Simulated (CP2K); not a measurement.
# MNDO run of CH7AlBFSi (SMILES F[CH]([AlH2])B[SiH3])

What is the energy difference between two shapes of CH7AlBFSi at MNDO? Input form: an ASE script.

Program for the calculation: CP2K 2026.2.

2 further runs of the same task are left out: 1 that didn't finish, 1 set aside as unsound or not needed.

## Step 1: Starting point

The species is CH7AlBFSi (12 atoms), meant as a singlet with charge 0. SMILES: `F[CH]([AlH2])B[SiH3]`. Geometry: a rough force-field guess. This is one conformer, not always the lowest.

Bond lengths: F1–C2 1.404 Å, C2–Al3 1.985 Å, C2–B4 1.576 Å, B4–Si5 1.910 Å, C2–H6 1.108 Å, Al3–H7 1.631 Å, Al3–H8 1.557 Å, B4–H9 1.246 Å, Si5–H10 1.469 Å, Si5–H11 1.439 Å, Si5–H12 1.493 Å. Some angles: F1–C2–Al3 108.0°, F1–C2–B4 109.0°, Al3–C2–B4 110.4°, C2–B4–Si5 125.9°, F1–C2–H6 109.6°, Al3–C2–H6 108.6°, B4–C2–H6 111.2°, C2–Al3–H7 119.3°, C2–Al3–H8 121.3°, C2–B4–H9 114.4°.

## Step 2: Energy and forces at MNDO

The input, cp2k_ase.py:

```python
import numpy as np
from ase import Atoms
from ase.calculators.cp2k import CP2K

atoms = Atoms(['F', 'C', 'Al', 'B', 'Si', 'H', 'H', 'H', 'H', 'H', 'H', 'H'],
              positions=[(0.758900, 0.848700, 1.701400),
                         (-0.349900, 0.121000, 1.240500),
                         (0.180900, -1.787400, 1.107500),
                         (-0.772500, 0.672300, -0.173800),
                         (0.392200, 0.940600, -1.663500),
                         (-1.180000, 0.206400, 1.969100),
                         (1.425700, -2.204300, 0.140200),
                         (-0.511700, -2.882300, 1.970600),
                         (-1.979500, 0.965400, -0.272000),
                         (0.382900, 2.370100, -1.999600),
                         (-0.034900, 0.128900, -2.772900),
                         (1.764900, 0.565400, -1.213500)])
atoms.set_cell([11.7, 13.3, 12.7])
atoms.center()
cp2k_input = """
&FORCE_EVAL
  METHOD QS
  &DFT
    CHARGE 0
    MULTIPLICITY 1
    ! Quickstep
    &QS
      METHOD MNDO
      EPS_DEFAULT 1.0E-10
      &SE
        &COULOMB
          CUTOFF [angstrom] 50
          RC_RANGE [angstrom] 0
        &END COULOMB
        &EXCHANGE
          CUTOFF [angstrom] 50
          RC_RANGE [angstrom] 0
        &END EXCHANGE
      &END SE
    &END QS
    ! cluster boundary conditions
    &POISSON
      PERIODIC NONE
      POISSON_SOLVER ANALYTIC
    &END POISSON
    ! SCF settings
    &SCF
      SCF_GUESS ATOMIC
      EPS_SCF 1.0E-06
      MAX_SCF 100
      ADDED_MOS 2
      &DIAGONALIZATION
        ALGORITHM STANDARD
      &END DIAGONALIZATION
      &MIXING
        METHOD DIRECT_P_MIXING
        ALPHA 0.4
      &END MIXING
    &END SCF
    ! extra output
    &PRINT
      &MOMENTS
        PERIODIC F
        REFERENCE COM
        MAX_MOMENT 1
      &END MOMENTS
      &MO ON
        ENERGIES T
        OCCUPATION_NUMBERS T
        NDIGITS 6
        &EACH
          QS_SCF 0
        &END EACH
        ADD_LAST NUMERIC
      &END MO
      &HIRSHFELD OFF
      &END HIRSHFELD
    &END PRINT
  &END DFT
  ! atoms, cell and kinds
  &SUBSYS
  &END SUBSYS
&END FORCE_EVAL
"""
calc = CP2K(command="cp2k.psmp -s", label="molecule", inp=cp2k_input, basis_set=None, basis_set_file=None, potential_file=None, pseudo_potential=None, xc=None, cutoff=None, max_scf=None, charge=None, uks=False,
            force_eval_method=None, print_level="LOW", poisson_solver=None, stress_tensor=False)
atoms.calc = calc
e = atoms.get_potential_energy()
f = atoms.get_forces()
print(f"energy = {e:.6f} eV")
print("forces (eV/angstrom):")
for s, v in zip(atoms.get_chemical_symbols(), f):
    print(f"{s:2s} {v[0]:10.5f} {v[1]:10.5f} {v[2]:10.5f}")
```

On the command line:

```bash
$ OMP_NUM_THREADS=1 python cp2k_ase.py
```

Log:

```text
energy = -910.088773 eV
forces (eV/angstrom):
F    -1.66917   -1.25013   -0.07871
C     2.07986    0.29676   -0.57757
Al    0.71189   -0.79756   -0.29385
B    -1.80072    0.20909    0.01450
Si    1.42340    0.59308   -0.39872
H    -0.03374    0.08111    0.37181
H    -2.10441    0.67073    1.53293
H     0.83889    1.50646   -1.15496
H     1.91444   -0.82741    0.24710
H    -0.02525   -1.61510    0.28236
H     0.37625    0.67180    0.91510
H    -1.71144    0.46118   -0.85998
```

molecule.out:

```text
CP2K| version string:                                       CP2K version 2026.2
 CP2K| Input file name                                              molecule.inp

[... 19 lines left out ...]
 *** WARNING in qs_kind_types.F:2264 :: Information provided in the input ***
[... 8 lines left out ...]
 *** WARNING in qs_kind_types.F:2264 :: Information provided in the input ***
[... 79 lines left out ...]
  *** SCF run converged in    18 steps ***
[... 23 lines left out ...]
 SE_DIPOLE| Dipole type                                             non-periodic
[... 2 lines left out ...]
 SE_DIPOLE| Derivative [a.u.]       0.00000000       0.00000000       0.00000000
[... 27 lines left out ...]
 -------------------------------------------------------------------------------
```

Run time: 0.83 s. Hardware: 1 thread of Arm Neoverse V1, shared host.

## Step 3: The distorted shape, same level

The input, cp2k_ase.py:

```python
import numpy as np
from ase import Atoms
from ase.calculators.cp2k import CP2K

atoms = Atoms(['F', 'C', 'Al', 'B', 'Si', 'H', 'H', 'H', 'H', 'H', 'H', 'H'],
              positions=[(0.628777, 0.745643, 1.706482),
                         (-0.312955, 0.113306, 1.218075),
                         (0.208045, -1.903597, 1.245907),
                         (-0.795467, 0.693187, -0.129135),
                         (0.440449, 0.883871, -1.749695),
                         (-1.147884, 0.176952, 2.091290),
                         (1.403790, -2.486264, 0.117160),
                         (-0.566117, -2.950455, 1.906617),
                         (-1.939566, 0.955434, -0.257840),
                         (0.322870, 2.412163, -1.967533),
                         (0.069035, 0.166338, -2.857906),
                         (1.819263, 0.496088, -1.203608)])
atoms.set_cell([11.8, 13.4, 12.9])
atoms.center()
inp = """
&FORCE_EVAL
  METHOD QS
  &DFT
    # Quickstep
    &QS
      METHOD MNDO
      EPS_DEFAULT 1.0E-10
      &SE
        &COULOMB
          CUTOFF [angstrom] 50
          RC_RANGE [angstrom] 0
        &END COULOMB
        &EXCHANGE
          CUTOFF [angstrom] 50
          RC_RANGE [angstrom] 0
        &END EXCHANGE
      &END SE
    &END QS
    # cluster boundary conditions
    &POISSON
      PERIODIC NONE
      POISSON_SOLVER ANALYTIC
    &END POISSON
    &SCF
      SCF_GUESS ATOMIC
      EPS_SCF 1.0E-06
      MAX_SCF 100
      ADDED_MOS 2
      &DIAGONALIZATION
        ALGORITHM STANDARD
      &END DIAGONALIZATION
      &MIXING
        METHOD DIRECT_P_MIXING
        ALPHA 0.4
      &END MIXING
    &END SCF
    # extra output
    &PRINT
      &MOMENTS
        PERIODIC F
        REFERENCE COM
        MAX_MOMENT 1
      &END MOMENTS
      &MO ON
        ENERGIES T
        OCCUPATION_NUMBERS T
        NDIGITS 6
        &EACH
          QS_SCF 0
        &END EACH
        ADD_LAST NUMERIC
      &END MO
      &HIRSHFELD OFF
      &END HIRSHFELD
    &END PRINT
  &END DFT
  # atoms, cell and kinds
  &SUBSYS
  &END SUBSYS
&END FORCE_EVAL
"""
calc = CP2K(command="cp2k.psmp -s", label="job", inp=inp, basis_set=None, basis_set_file=None, potential_file=None, pseudo_potential=None, xc=None, cutoff=None, max_scf=None, charge=None, uks=False,
            force_eval_method=None, print_level="LOW", poisson_solver=None, stress_tensor=False)
atoms.calc = calc
print("E / eV:", round(atoms.get_potential_energy(), 6))
forces = atoms.get_forces()
print(np.array2string(forces, precision=5, suppress_small=True))
print("largest force / (eV/A): %.4f" % np.linalg.norm(forces, axis=1).max())
```

On the command line:

```bash
$ OMP_NUM_THREADS=1 python cp2k_ase.py
```

Log:

```text
E / eV: -908.485776
[[ 9.89455  6.0173   4.76025]
 [-9.13069 -6.63555 -1.32314]
 [ 0.68104 -0.19003 -2.52808]
 [ 0.18161 -0.57952 -2.90146]
 [ 0.69364  2.18443  2.41889]
 [ 0.52451 -0.59524 -1.78789]
 [-2.15974  1.20959  2.217  ]
 [ 0.51707  0.84734 -0.1955 ]
 [ 0.45309 -0.31905  0.33339]
 [ 0.39695 -2.57989  0.11088]
 [ 0.04009  0.00843  0.11435]
 [-2.09213  0.6322  -1.21868]]
largest force / (eV/A): 12.5208
```

job.out:

```text
CP2K| version string:                                       CP2K version 2026.2
 CP2K| Input file name                                                   job.inp

[... 19 lines left out ...]
 *** WARNING in qs_kind_types.F:2264 :: Information provided in the input ***
[... 8 lines left out ...]
 *** WARNING in qs_kind_types.F:2264 :: Information provided in the input ***
[... 78 lines left out ...]
  *** SCF run converged in    17 steps ***
[... 23 lines left out ...]
 SE_DIPOLE| Dipole type                                             non-periodic
[... 2 lines left out ...]
 SE_DIPOLE| Derivative [a.u.]       0.00000000       0.00000000       0.00000000
[... 27 lines left out ...]
 -------------------------------------------------------------------------------
```

Wall time 0.83 s (1 thread of Arm Neoverse V1, shared host).

## Step 4: Summary of results

At MNDO:

| quantity | value |
| --- | --- |
| first shape: total energy | -33.44515 Eh |
| first shape: dipole moment | 2.04 D |
| first shape: HOMO energy | -10.41 eV |
| first shape: LUMO energy | -0.65 eV |
| first shape: HOMO–LUMO gap | 9.77 eV |
| first shape: heat of formation | 3.6 kcal/mol |
| distorted shape: total energy | -33.38624 Eh |
| distorted shape: dipole moment | 1.50 D |
| distorted shape: HOMO energy | -9.72 eV |
| distorted shape: LUMO energy | -0.72 eV |
| distorted shape: HOMO–LUMO gap | 9.00 eV |
| distorted shape: heat of formation | 40.6 kcal/mol |
| energy change with the atoms displaced | 1.603 eV |

In words: With the atoms displaced the energy rises by 1.60 eV (155 kJ/mol). The first shape isn't relaxed at this level, so the change isn't measured from a minimum.
